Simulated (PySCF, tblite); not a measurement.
# C6H15BClN: geometry, infrared bands and NMR shifts, part 2 of 2

tblite 0.8.0 and PySCF 2.14.0. Atoms count from 0. The steps go on from the part before.

## 4. Nuclear shieldings: PBE0/pcSseg-1

The job: settings as JSON, then the geometry in Å.

```
{"job": {"kind": "nmr", "xc": "PBE0", "basis": "pcSseg-1"}, "charge": 0, "multiplicity": 1}
C      1.995193    -1.531156     0.130116
C      1.262479    -0.412123    -0.586950
C      1.998098     0.937202    -0.699991
C      0.729863     1.656534    -0.216885
C      0.131310     0.301772     0.188173
N     -1.247253     0.049080    -0.231166
C     -1.616211    -1.362641    -0.097481
B     -2.328668     1.011312     0.523533
Cl    -3.833182     0.831683    -0.531514
H      2.326666    -1.200040     1.111497
H      2.869246    -1.833598    -0.442308
H      1.354241    -2.400235     0.260386
H      0.919385    -0.756648    -1.565716
H      2.822970     1.018339     0.003520
H      2.350914     1.206829    -1.691984
H      0.854238     2.378889     0.584564
H      0.174890     2.125832    -1.025797
H      0.184561     0.122608     1.263960
H     -1.345440     0.301442    -1.215199
H     -1.511445    -1.659639     0.944086
H     -2.658551    -1.473241    -0.391234
H     -0.989926    -1.999144    -0.722294
H     -2.519176     0.579388     1.609490
H     -1.935935     2.127320     0.473679
```

Method: GIAO PBE0/pcSseg-1 NMR shielding, non-relativistic, gas phase.

The log of the run:

```text
coarse grid: 19592 points
cycle   1  E = -776.7858458439  dE =  9.704e-01  |g| = 4.648e-01  |ddm| = 4.199e+00
cycle   2  E = -776.7905489475  dE = -4.703e-03  |g| = 4.932e-01  |ddm| = 1.031e+00
cycle   3  E = -776.8475236055  dE = -5.697e-02  |g| = 7.681e-02  |ddm| = 4.796e-01
cycle   4  E = -776.8486150026  dE = -1.091e-03  |g| = 3.181e-02  |ddm| = 9.373e-02
cycle   5  E = -776.8488237994  dE = -2.088e-04  |g| = 6.345e-03  |ddm| = 3.049e-02
cycle   6  E = -776.8488325858  dE = -8.786e-06  |g| = 1.919e-03  |ddm| = 7.854e-03
final grid: 181776 points
cycle   7  E = -776.9004430660  dE = -9.369e-05  |g| = 1.162e-02  |ddm| = 5.138e-02
cycle   8  E = -776.9004312470  dE =  1.182e-05  |g| = 1.349e-02  |ddm| = 2.352e-02
cycle   9  E = -776.9004782094  dE = -4.696e-05  |g| = 1.069e-03  |ddm| = 1.346e-02
cycle  10  E = -776.9004784283  dE = -2.189e-07  |g| = 3.523e-04  |ddm| = 1.282e-03
cycle  11  E = -776.9004784542  dE = -2.593e-08  |g| = 7.614e-05  |ddm| = 3.066e-04
cycle  12  E = -776.9004784553  dE = -1.061e-09  |g| = 3.117e-05  |ddm| = 9.779e-05
cycle  13  E = -776.9004784555  dE = -2.183e-10  |g| = 4.941e-06  |ddm| = 2.995e-05
converged SCF energy = -776.9004784555

GIAO shielding tensors (ppm)
atom      isotropic    diamagn.    paramagn.     s11        s22        s33       span
  0 C      163.048     245.814     -82.766    149.890    153.504    185.750     35.860
  1 C      148.135     250.301    -102.165    136.541    141.648    166.218     29.677
  2 C      164.602     253.443     -88.841    147.209    163.564    183.034     35.825
  3 C      160.620     249.818     -89.199    149.075    152.201    180.583     31.508
  4 C      124.910     250.172    -125.262    105.324    121.134    148.271     42.947
  5 N      171.869     321.800    -149.931    125.242    176.511    213.855     88.614
  6 C      151.028     248.658     -97.629    129.901    139.625    183.559     53.659
  7 B      110.772     186.090     -75.318    100.399    106.778    125.140     24.741
  8 Cl     994.123    1148.149    -154.026    834.066   1020.187   1128.117    294.051
  9 H       30.735      30.579       0.156     27.151     29.267     35.786      8.635
 10 H       30.380      28.381       1.999     26.053     27.244     37.843     11.790
 11 H       30.395      30.351       0.044     25.365     29.597     36.223     10.859
 12 H       29.653      34.111      -4.458     28.043     28.989     31.927      3.884
 13 H       30.430      31.824      -1.394     27.190     28.338     35.762      8.572
 14 H       29.667      30.779      -1.112     25.841     26.777     36.382     10.541
 15 H       29.194      30.769      -1.575     24.789     27.192     35.601     10.812
 16 H       29.802      32.187      -2.385     25.653     29.741     34.012      8.359
 17 H       29.155      34.710      -5.555     26.019     29.625     31.823      5.804
 18 H       29.583      35.171      -5.589     24.075     29.702     34.971     10.896
 19 H       29.879      31.063      -1.184     26.317     27.510     35.809      9.492
 20 H       27.661      29.070      -1.409     20.865     29.674     32.443     11.578
 21 H       29.408      31.817      -2.409     24.471     28.980     34.771     10.299
 22 H       29.162      29.944      -0.782     24.758     30.483     32.246      7.488
 23 H       28.691      30.047      -1.356     23.514     30.505     32.054      8.540
```

Wall time 83 s (1 thread of Arm Neoverse V1, shared host); peak memory 1.1 GiB.

Shifts follow as δ = σ(reference) − σ, with reference shieldings (ppm) from runs at the same level and on the same kind of geometry: ¹H TMS 31.72, ¹³C TMS 186.9, ¹⁵N NH3 267.7, ¹¹B BF3·OEt2 100.1, ³⁵Cl HCl 950. The references are single molecules in the gas phase, so shifts against H2O, NH3, PH3, H3PO4 or CFCl3 are not on the usual liquid scales and can be off by tens of ppm. Atoms listed in one row are averaged.

```
        atoms                                     environment  σ (ppm)  δ (ppm)  δ scaled to CDCl3
           C4                              sp3 CH bonded to N    124.9     62.0               58.6
           C1                                sp3 CH in a ring    148.1     38.8               35.9
           C6                       methyl carbon bonded to N    151.0     35.9               33.1
           C3                               sp3 CH2 in a ring    160.6     26.3               23.8
           C0                                   methyl carbon    163.0     23.9               21.4
           C2                               sp3 CH2 in a ring    164.6     22.3               19.9
          H23             hydrogen on a boron bonded to Cl, N    28.69     3.03                  –
H19, H20, H21         hydrogen on a methyl carbon bonded to N    28.98     2.73               2.68
          H17               hydrogen on an sp3 CH bonded to N    29.16     2.56               2.52
          H22             hydrogen on a boron bonded to Cl, N    29.16     2.55                  –
          H15                hydrogen on an sp3 CH2 in a ring    29.19     2.52               2.48
          H18  hydrogen on a donor nitrogen of a Lewis adduct    29.58     2.13                  –
          H12                 hydrogen on an sp3 CH in a ring    29.65     2.06               2.05
          H14                hydrogen on an sp3 CH2 in a ring    29.67     2.05               2.04
          H16                hydrogen on an sp3 CH2 in a ring    29.80     1.92               1.91
          H13                hydrogen on an sp3 CH2 in a ring    30.43     1.29               1.32
 H9, H10, H11                     hydrogen on a methyl carbon    30.50     1.21               1.25
           N5                donor nitrogen of a Lewis adduct    171.9     95.9                  –
           B7                      boron bonded to Cl, N, 2 H    110.8    -10.7                  –
          Cl8                            chlorine bonded to B      994      -44                  –
```

The scaled column applies a straight-line fit of computed shieldings to shifts measured in CDCl3, with any fitted terms for Cl, Br or S neighbours (root-mean-square error 0.16 ppm for H, 1.9 ppm for C).

Charges from the same density, by scheme (e):

```
atoms  Mulliken    IAO  Hirshfeld  ESP fit
   C0     -0.17  -0.42      -0.12    -0.55
   C1     -0.34  -0.11      -0.02     0.27
   C2     -0.14  -0.27      -0.07    -0.33
   C3     -0.14  -0.27      -0.06    -0.06
   C4     -0.07  -0.02       0.04     0.13
   N5     -0.49  -0.14      -0.01    -0.37
   C6     -0.10  -0.31      -0.05    -0.31
   B7      0.08  -0.20      -0.02     0.08
  Cl8     -0.38  -0.26      -0.20    -0.32
```

Mayer bond orders: C0–C1 1.03, C1–C2 1.01, C2–C3 1.06, C3–C4 1.04, C4–N5 0.86, N5–C6 0.93, N5–B7 0.62, B7–Cl8 0.85, C4–C1 0.95.

Ring of atoms C1, C2, C3, C4: NICS(0) -1.9, NICS(1) -1.3, NICS(1)zz 3.4 ppm (means of both faces).

Orbitals, density, ELF and potential are computed afterwards from the orbital file.

Frontier orbitals at PBE0/pcSseg-1, with the share of their density that lies nearest to each atom:

| orbital | energy (eV) | lies on |
| --- | --- | --- |
| HOMO | -7.00 | Cl8 64 %; H22, H23 about 14 % each |
| LUMO | 0.68 | H12, H18 about 21 % each; H14, H16, H21 about 9 % each |

ELF in a plane through or near 7 of the atoms.

Ten even steps from ' ' (0.00) to '@' (1.00):
```
                                                        
                                                        
                                                        
                  ==##**                                
                ..@@@@@@::      ----..                  
          ..==----@@@@@@--    --%%##--..                
          ++@@@@##**@@@@..  ..**@@@@**--..              
          **@@@@##%%==++      ==####==..                
          ::****++++%%**--::....++--..    ..----::      
                ..==++++%%++==##**##==::::--++**++::    
                  ::====**==::####%%==..==++**##++--    
            **@@@@**==..**%%**--::--..==--++****++--    
          ..@@@@@@%%**##==####....%%@@%%==..--==--..    
            %%@@@@##++**::--==..::@@@@@@**  ..::..      
            ..====....++%%%%++  ..@@@@@@**              
                      --%%##--    ++@@@@==              
                        --::        ....                
                                                        
                                                        
                                                        
```
The map spans 12.9 Å across and 10.0 Å up, centred on the molecule. Atoms in the plane (x, y in Å): C0 (-2.1, 1.3), C3 (-0.5, -1.7), C4 (-0.1, -0.3), B7 (2.5, -0.7), H11 (-1.6, 2.2), H13 (-2.7, -1.3), H23 (2.2, -1.8).

log10 of the density (e/Å³) in the same plane.

Ten even steps from ' ' (-4.0) to '@' (2.0):
```
                                                        
                                                        
                ..........    ......                    
            ..::::------::::::::::::::....              
        ....::--==++++++------========--::..            
        ..::====++******==--==++++++++==--::..          
      ..::--++**********======++******==----::....      
      ..::--++****@@****======++****++==------::::..    
      ..::--==++********++++++++****++==========--::..  
        ..::--==++++****************++++++++++====--..  
        ..::--====++******%%##************++++++==--::  
        ..::==++******++**##****++****%%**++++++==--::  
        ..::==**##************++==++****++++====----..  
        ..::==++********####**++==++****++==------::    
          ..----======++****++====++++++==--::::....    
          ..::::----====++++++==--======--::....        
              ....::::--====----::::::::::..            
                    ..::::::::..........                
                        ....                            
                                                        
```
The map spans 12.9 Å across and 10.0 Å up, centred on the molecule. Atoms in the plane (x, y in Å): C0 (-2.1, 1.3), C3 (-0.5, -1.7), C4 (-0.1, -0.3), B7 (2.5, -0.7), H11 (-1.6, 2.2), H13 (-2.7, -1.3), H23 (2.2, -1.8).

On the surface of density 0.002 e/bohr³ the electrostatic potential runs from -1.62 V near Cl8 to 1.96 V near H18.

## 5. Results

This closing draws on all 2 parts.

| quantity | value |
| --- | --- |
| strongest single infrared mode (GFN2-xTB) | 1084 cm⁻¹, 186 km/mol |
| zero-point energy (GFN2-xTB) | 130.5 kcal/mol |
| ¹³C shifts against TMS (PBE0/pcSseg-1) | 62.0, 38.8, 35.9, 26.3, 23.9, 22.3 ppm |
| ¹H shifts against TMS (PBE0/pcSseg-1, means over atoms taken as alike) | 3.03, 2.73, 2.56, 2.55, 2.52, 2.13, 2.06, 2.05, 1.92, 1.29, 1.21 ppm |
| ¹⁵N shifts against NH3 (PBE0/pcSseg-1) | 95.9 ppm |
| ¹¹B shifts against BF3·OEt2 (PBE0/pcSseg-1) | -10.7 ppm |
| ³⁵Cl shifts against HCl (PBE0/pcSseg-1) | -44 ppm |
| surface potential, least and greatest | -1.62 V and 1.96 V |

**Reading.** Relaxing lowered the energy by 1.382 eV in 162 steps; the close pair that moved most is N5–B7, from 1.539 to 1.632 Å. No mode is imaginary among the 66: a minimum at this level. Unscaled tight-binding wavenumbers are off by several per cent, some by more. Its intensities can rank the bands wrongly. C4 (sp3 CH bonded to N) lies farthest downfield among carbon, at 62.0 ppm; pulled downfield by the heteroatom. At PBE0/pcSseg-1: Shielding is most anisotropic at Cl8 (span 294 ppm, paramagnetic term -154 ppm).
